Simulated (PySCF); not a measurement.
# Solver options tried on RbCl⁺

Do solver options change the result for RbCl⁺, or only the number of cycles?

Method: each script names its method and basis; program: PySCF 2.14.0.

11 further runs of the same task are left out: 4 for a known fault of the program, 7 that didn't finish.

## (1) The system as given

RbCl⁺: 2 atoms, charge 1, spin multiplicity 2.

Bond lengths: Rb1–Cl2 2.911 Å.

## (2) The run that the others are compared with

The input, input.py:

```python
from pyscf import gto, scf, mp

mol = gto.M(
    atom='Rb 0 0 0; Cl 0 0 2.911',
    basis='jorge-dzp-dkh',
    charge=1,
    spin=1,
    symmetry=True,
    verbose=4,
)
mf = scf.UHF(mol)
mf = mf.sfx2c1e()
mf.kernel()
mp.MP2(mf, frozen=14).kernel()
mf.dip_moment()
print('orbital energies (hartree):', [e[max(0, n-3):n+3].round(4) for e, n in zip(mf.mo_energy, mol.nelec)])
```

Command:

```bash
$ OMP_NUM_THREADS=1 python input.py
```

Its log is not repeated here.

It gives: E(SCF) = -3439.597360 Eh, 9 cycles, E(MP2) − E(SCF) = -0.19687 Eh, ⟨S²⟩ = 0.756.

The bond length is a typed value, not an optimised one. The dipole of an ion depends on the origin.

## (3) Point-group symmetry off

Edit 1 changes point-group symmetry: on → off.

input.py: that of step 2 with these lines changed.

```diff
@@ -7,3 +7,2 @@
     spin=1,
-    symmetry=True,
     verbose=4,
```

Command:

```bash
$ OMP_NUM_THREADS=1 python input.py
```

The log of the run:

```text
PySCF version 2.14.0

[INPUT] verbose = 4
[INPUT] num. atoms = 2
[INPUT] num. electrons = 53
[INPUT] charge = 1
[INPUT] spin (= nelec alpha-beta = 2S) = 1
[INPUT] symmetry False subgroup None
[INPUT] Mole.unit = angstrom
[INPUT] Symbol           X                Y                Z      unit          X                Y                Z       unit  Magmom
[INPUT]  1 Rb     0.000000000000   0.000000000000   0.000000000000 AA    0.000000000000   0.000000000000   0.000000000000 Bohr   0.0
[INPUT]  2 Cl     0.000000000000   0.000000000000   2.911000000000 AA    0.000000000000   0.000000000000   5.500992748609 Bohr   0.0

nuclear repulsion = 114.342997481512
number of shells = 28
number of NR pGTOs = 138
number of NR cGTOs = 60
basis = jorge-dzp-dkh
ecp = {}

******** <class 'pyscf.x2c.sfx2c1e.sfX2C1eUHF'> ********
method = sfX2C1eUHF
initial guess = minao
damping factor = 0
level_shift factor = 0
DIIS = <class 'pyscf.scf.diis.CDIIS'>
diis_start_cycle = 1
diis_space = 8
diis_damp = 0
SCF conv_tol = 1e-09
SCF conv_tol_grad = None
SCF max_cycles = 50
direct_scf = True
direct_scf_tol = 1e-13
number electrons alpha = 27  beta = 26

******** <class 'pyscf.x2c.sfx2c1e.SpinFreeX2CHelper'> ********
approx = 1e
xuncontract = 1
Set gradient conv threshold to 3.16228e-05
init E= -3439.5363618333
[... the frontier-level lines of each cycle are left out ...]

cycle= 1 E= -3439.5810482482  delta_E= -0.0447  |g|= 0.126  |ddm|= 0.92
cycle= 2 E= -3439.59595920595  delta_E= -0.0149  |g|= 0.0388  |ddm|= 0.171
cycle= 3 E= -3439.5972596646  delta_E= -0.0013  |g|= 0.0105  |ddm|= 0.0553
cycle= 4 E= -3439.59735166635  delta_E= -9.2e-05  |g|= 0.00241  |ddm|= 0.0153
cycle= 5 E= -3439.59735848427  delta_E= -6.82e-06  |g|= 0.000877  |ddm|= 0.00407
cycle= 6 E= -3439.5973596899  delta_E= -1.21e-06  |g|= 0.000341  |ddm|= 0.00155
cycle= 7 E= -3439.59735990509  delta_E= -2.15e-07  |g|= 0.000106  |ddm|= 0.000661
cycle= 8 E= -3439.59735992614  delta_E= -2.1e-08  |g|= 2.13e-05  |ddm|= 0.000233
cycle= 9 E= -3439.59735992682  delta_E= -6.83e-10  |g|= 5.09e-06  |ddm|= 4.71e-05
Extra cycle  E= -3439.59735992685  delta_E= -2.91e-11  |g|= 2.61e-06  |ddm|= 7.87e-06
converged SCF energy = -3439.59735992685  <S^2> = 0.75600259  2S+1 = 2.0059936

******** <class 'pyscf.mp.ump2.UMP2'> ********
nocc = (np.int64(13), np.int64(12)), nmo = (46, 46)
frozen orbitals 14
E(UMP2) = -3439.79422884003  E_corr = -0.196868913178653
E(SCS-UMP2) = -3439.78691382417  E_corr = -0.189553897318512
E_corr(same-spin) = -0.0538716905721598
E_corr(oppo-spin) = -0.142997222606493
Dipole moment(X, Y, Z, Debye):  0.00000,  0.00000,  0.47551
orbital energies (hartree): [array([-0.7539, -0.6757, -0.6757, -0.1296, -0.0863, -0.0863]), array([-1.0133, -0.6506, -0.6506, -0.2221, -0.1264, -0.0861])]
```

Run time: 1.4 s. Hardware: 1 thread of Arm Neoverse V2, shared host.

Outcome: E(SCF) = -3439.597360 Eh (no change), 9 cycles, E(MP2) − E(SCF) = -0.19687 Eh, ⟨S²⟩ = 0.756.

## (4) DIIS space 4

Edit 2 changes DIIS space: default → 4.

input.py: that of step 2 with these lines changed.

```diff
@@ -12,2 +12,3 @@
 mf = mf.sfx2c1e()
+mf.diis_space = 4
 mf.kernel()
```

Command:

```bash
$ OMP_NUM_THREADS=1 python input.py
```

The log of the run, shortened:

```text
[lines on the frontier levels of each cycle are left out]
[... 7 set-up lines left out, the same as in an earlier log ...]
[INPUT] symmetry True subgroup None
[... 6 set-up lines left out, the same as in an earlier log ...]
point group symmetry = Coov
symmetry origin: [0.         0.         1.73179401]
symmetry axis x: [1. 0. 0.]
symmetry axis y: [0. 1. 0.]
symmetry axis z: [0. 0. 1.]
num. orbitals of irrep A1 = 28
num. orbitals of irrep E1x = 13
num. orbitals of irrep E1y = 13
num. orbitals of irrep E2x = 3
num. orbitals of irrep E2y = 3
[... 6 set-up lines left out, the same as in an earlier log ...]
******** <class 'pyscf.x2c.sfx2c1e.sfX2C1eSymAdaptedUHF'> ********
method = sfX2C1eSymAdaptedUHF
[... 5 set-up lines left out, the same as in an earlier log ...]
diis_space = 4
[... 11 set-up lines left out, the same as in an earlier log ...]
Freeze 0 electrons in irreps []
    53 free electrons in irreps A1 E1x E1y E2x E2y
[... 1 set-up line left out, the same as in an earlier log ...]
init E= -3439.5363618333

cycle= 1 E= -3439.5810482482  delta_E= -0.0447  |g|= 0.126  |ddm|= 0.92
cycle= 2 E= -3439.59595920595  delta_E= -0.0149  |g|= 0.0388  |ddm|= 0.171
cycle= 3 E= -3439.59725966461  delta_E= -0.0013  |g|= 0.0105  |ddm|= 0.0553
cycle= 4 E= -3439.59735166635  delta_E= -9.2e-05  |g|= 0.00241  |ddm|= 0.0153
cycle= 5 E= -3439.59735848427  delta_E= -6.82e-06  |g|= 0.000877  |ddm|= 0.00407
cycle= 6 E= -3439.59735968833  delta_E= -1.2e-06  |g|= 0.000342  |ddm|= 0.00155
cycle= 7 E= -3439.59735990329  delta_E= -2.15e-07  |g|= 0.00011  |ddm|= 0.000651
cycle= 8 E= -3439.5973599258  delta_E= -2.25e-08  |g|= 2.6e-05  |ddm|= 0.000234
cycle= 9 E= -3439.59735992678  delta_E= -9.85e-10  |g|= 7.59e-06  |ddm|= 5.21e-05
Extra cycle  E= -3439.59735992684  delta_E= -6.05e-11  |g|= 3.63e-06  |ddm|= 1.06e-05
converged SCF energy = -3439.59735992684  <S^2> = 0.75600245  2S+1 = 2.0059935

******** <class 'pyscf.mp.ump2.UMP2'> ********
nocc = (np.int64(13), np.int64(12)), nmo = (46, 46)
frozen orbitals 14
E(UMP2) = -3439.79422887884  E_corr = -0.196868951997064
E(SCS-UMP2) = -3439.78691386448  E_corr = -0.189553937637656
E_corr(same-spin) = -0.0538716977986392
E_corr(oppo-spin) = -0.142997254198425
Dipole moment(X, Y, Z, Debye): -0.00000, -0.00000,  0.47550
orbital energies (hartree): [array([-0.7539, -0.6757, -0.6757, -0.1296, -0.0863, -0.0863]), array([-1.0133, -0.6506, -0.6506, -0.2221, -0.1264, -0.0861])]
```

It took 1.3 s on 1 thread of Arm Neoverse V2, shared host; peak memory 0.14 GiB.

Result: E(SCF) = -3439.597360 Eh (no change), 9 cycles, E(MP2) − E(SCF) = -0.19687 Eh, ⟨S²⟩ = 0.756.

## (5) Level shift 0.3 hartree

Edit 3 changes level shift: none → 0.3 hartree.

input.py: that of step 2 with these lines changed.

```diff
@@ -12,2 +12,3 @@
 mf = mf.sfx2c1e()
+mf.level_shift = 0.3
 mf.kernel()
```

Command:

```bash
$ OMP_NUM_THREADS=1 python input.py
```

The log of the run, shortened:

```text
[lines on the frontier levels of each cycle are left out]
[... 34 set-up lines left out, the same as in an earlier log ...]
level_shift factor = 0.3
[... 17 set-up lines left out, the same as in an earlier log ...]
init E= -3439.5363618333

cycle= 1 E= -3439.57052562438  delta_E= -0.0342  |g|= 0.153  |ddm|= 0.927
cycle= 2 E= -3439.59209855536  delta_E= -0.0216  |g|= 0.0624  |ddm|= 0.161
cycle= 3 E= -3439.59658610948  delta_E= -0.00449  |g|= 0.0226  |ddm|= 0.0833
cycle= 4 E= -3439.59725695344  delta_E= -0.000671  |g|= 0.00753  |ddm|= 0.0348
cycle= 5 E= -3439.59734483681  delta_E= -8.79e-05  |g|= 0.00279  |ddm|= 0.0137
cycle= 6 E= -3439.59735786688  delta_E= -1.3e-05  |g|= 0.00101  |ddm|= 0.00558
cycle= 7 E= -3439.59735965919  delta_E= -1.79e-06  |g|= 0.000356  |ddm|= 0.00206
cycle= 8 E= -3439.59735989272  delta_E= -2.34e-07  |g|= 0.000126  |ddm|= 0.000709
cycle= 9 E= -3439.59735992373  delta_E= -3.1e-08  |g|= 3.88e-05  |ddm|= 0.000257
cycle= 10 E= -3439.59735992659  delta_E= -2.85e-09  |g|= 1.23e-05  |ddm|= 7.87e-05
cycle= 11 E= -3439.59735992684  delta_E= -2.5e-10  |g|= 3.71e-06  |ddm|= 2.44e-05
Extra cycle  E= -3439.59735992686  delta_E= -2.09e-11  |g|= 1.17e-06  |ddm|= 7.02e-06
converged SCF energy = -3439.59735992686  <S^2> = 0.75600254  2S+1 = 2.0059936

******** <class 'pyscf.mp.ump2.UMP2'> ********
nocc = (np.int64(13), np.int64(12)), nmo = (46, 46)
frozen orbitals 14
E(UMP2) = -3439.79422882545  E_corr = -0.196868898590527
E(SCS-UMP2) = -3439.78691380879  E_corr = -0.189553881936633
E_corr(same-spin) = -0.0538716881215378
E_corr(oppo-spin) = -0.142997210468989
Dipole moment(X, Y, Z, Debye): -0.00000, -0.00000,  0.47551
orbital energies (hartree): [array([-0.7539, -0.6757, -0.6757, -0.1296, -0.0863, -0.0863]), array([-1.0133, -0.6506, -0.6506, -0.2221, -0.1264, -0.0861])]
```

Wall time 1.3 s (1 thread of Arm Neoverse V2, shared host).

Outcome: E(SCF) = -3439.597360 Eh (no change), 11 cycles, E(MP2) − E(SCF) = -0.19687 Eh, ⟨S²⟩ = 0.756.

## (6) Cycle limit 200

Edit 4 changes cycle limit: 50 → 200.

input.py: that of step 2 with these lines changed.

```diff
@@ -12,2 +12,3 @@
 mf = mf.sfx2c1e()
+mf.max_cycle = 200
 mf.kernel()
```

Command:

```bash
$ OMP_NUM_THREADS=1 python input.py
```

The log of the run, shortened:

```text
[lines on the frontier levels of each cycle are left out]
[... 41 set-up lines left out, the same as in an earlier log ...]
SCF max_cycles = 200
[... 10 set-up lines left out, the same as in an earlier log ...]
init E= -3439.5363618333

cycle= 1 E= -3439.5810482482  delta_E= -0.0447  |g|= 0.126  |ddm|= 0.92
cycle= 2 E= -3439.59595920595  delta_E= -0.0149  |g|= 0.0388  |ddm|= 0.171
cycle= 3 E= -3439.59725966461  delta_E= -0.0013  |g|= 0.0105  |ddm|= 0.0553
cycle= 4 E= -3439.59735166635  delta_E= -9.2e-05  |g|= 0.00241  |ddm|= 0.0153
cycle= 5 E= -3439.59735848427  delta_E= -6.82e-06  |g|= 0.000877  |ddm|= 0.00407
cycle= 6 E= -3439.5973596899  delta_E= -1.21e-06  |g|= 0.000341  |ddm|= 0.00155
cycle= 7 E= -3439.59735990509  delta_E= -2.15e-07  |g|= 0.000106  |ddm|= 0.000661
cycle= 8 E= -3439.59735992614  delta_E= -2.11e-08  |g|= 2.13e-05  |ddm|= 0.000233
cycle= 9 E= -3439.59735992682  delta_E= -6.75e-10  |g|= 5.09e-06  |ddm|= 4.71e-05
Extra cycle  E= -3439.59735992685  delta_E= -3.27e-11  |g|= 2.61e-06  |ddm|= 7.87e-06
converged SCF energy = -3439.59735992685  <S^2> = 0.75600259  2S+1 = 2.0059936

******** <class 'pyscf.mp.ump2.UMP2'> ********
nocc = (np.int64(13), np.int64(12)), nmo = (46, 46)
frozen orbitals 14
E(UMP2) = -3439.79422884003  E_corr = -0.196868913180553
E(SCS-UMP2) = -3439.78691382417  E_corr = -0.189553897320379
E_corr(same-spin) = -0.0538716905726363
E_corr(oppo-spin) = -0.142997222607917
Dipole moment(X, Y, Z, Debye): -0.00000, -0.00000,  0.47551
orbital energies (hartree): [array([-0.7539, -0.6757, -0.6757, -0.1296, -0.0863, -0.0863]), array([-1.0133, -0.6506, -0.6506, -0.2221, -0.1264, -0.0861])]
```

It took 1.3 s on 1 thread of Arm Neoverse V2, shared host.

This run: E(SCF) = -3439.597360 Eh (no change), 9 cycles, E(MP2) − E(SCF) = -0.19687 Eh, ⟨S²⟩ = 0.756.

## (7) Comparison

| run | E(SCF) (hartree) | from base (eV) | cycles | gap, α spin (eV) | after the SCF |
| --- | --- | --- | --- | --- | --- |
| base | -3439.597360 | 0 | 9 | 14.86 | MP2 correlation -5.357 eV, core frozen |
| point-group symmetry off | -3439.597360 | 0.0000 | 9 | 14.86 | MP2 correlation -5.357 eV, core frozen |
| DIIS space 4 | -3439.597360 | 0.0000 | 9 | 14.86 | MP2 correlation -5.357 eV, core frozen |
| level shift 0.3 hartree | -3439.597360 | 0.0000 | 11 | 14.86 | MP2 correlation -5.357 eV, core frozen |
| cycle limit 200 | -3439.597360 | 0.0000 | 9 | 14.86 | MP2 correlation -5.357 eV, core frozen |

Wall time on 1 thread of Arm Neoverse V2, shared host, start-up included: base 1.4 s; point-group symmetry off 1.4 s; DIIS space 4 1.3 s; level shift 0.3 hartree 1.3 s; cycle limit 200 1.3 s.

Distance from each run's final energy (log10 hartree) by cycle:

| run | cycle 1 | cycle 2 | cycle 3 | cycle 5 | cycle 8 | cycle 12 |
| --- | --- | --- | --- | --- | --- | --- |
| base | -1.8 | -2.9 | -4.0 | -5.8 | -9.1 | done |
| point-group symmetry off | -1.8 | -2.9 | -4.0 | -5.8 | -9.1 | done |
| DIIS space 4 | -1.8 | -2.9 | -4.0 | -5.8 | -9.0 | done |
| level shift 0.3 hartree | -1.6 | -2.3 | -3.1 | -4.8 | -7.5 | done |
| cycle limit 200 | -1.8 | -2.9 | -4.0 | -5.8 | -9.1 | done |

What this shows: No change of the SCF energy comes from point-group symmetry off or DIIS space 4 or level shift 0.3 hartree or cycle limit 200. 
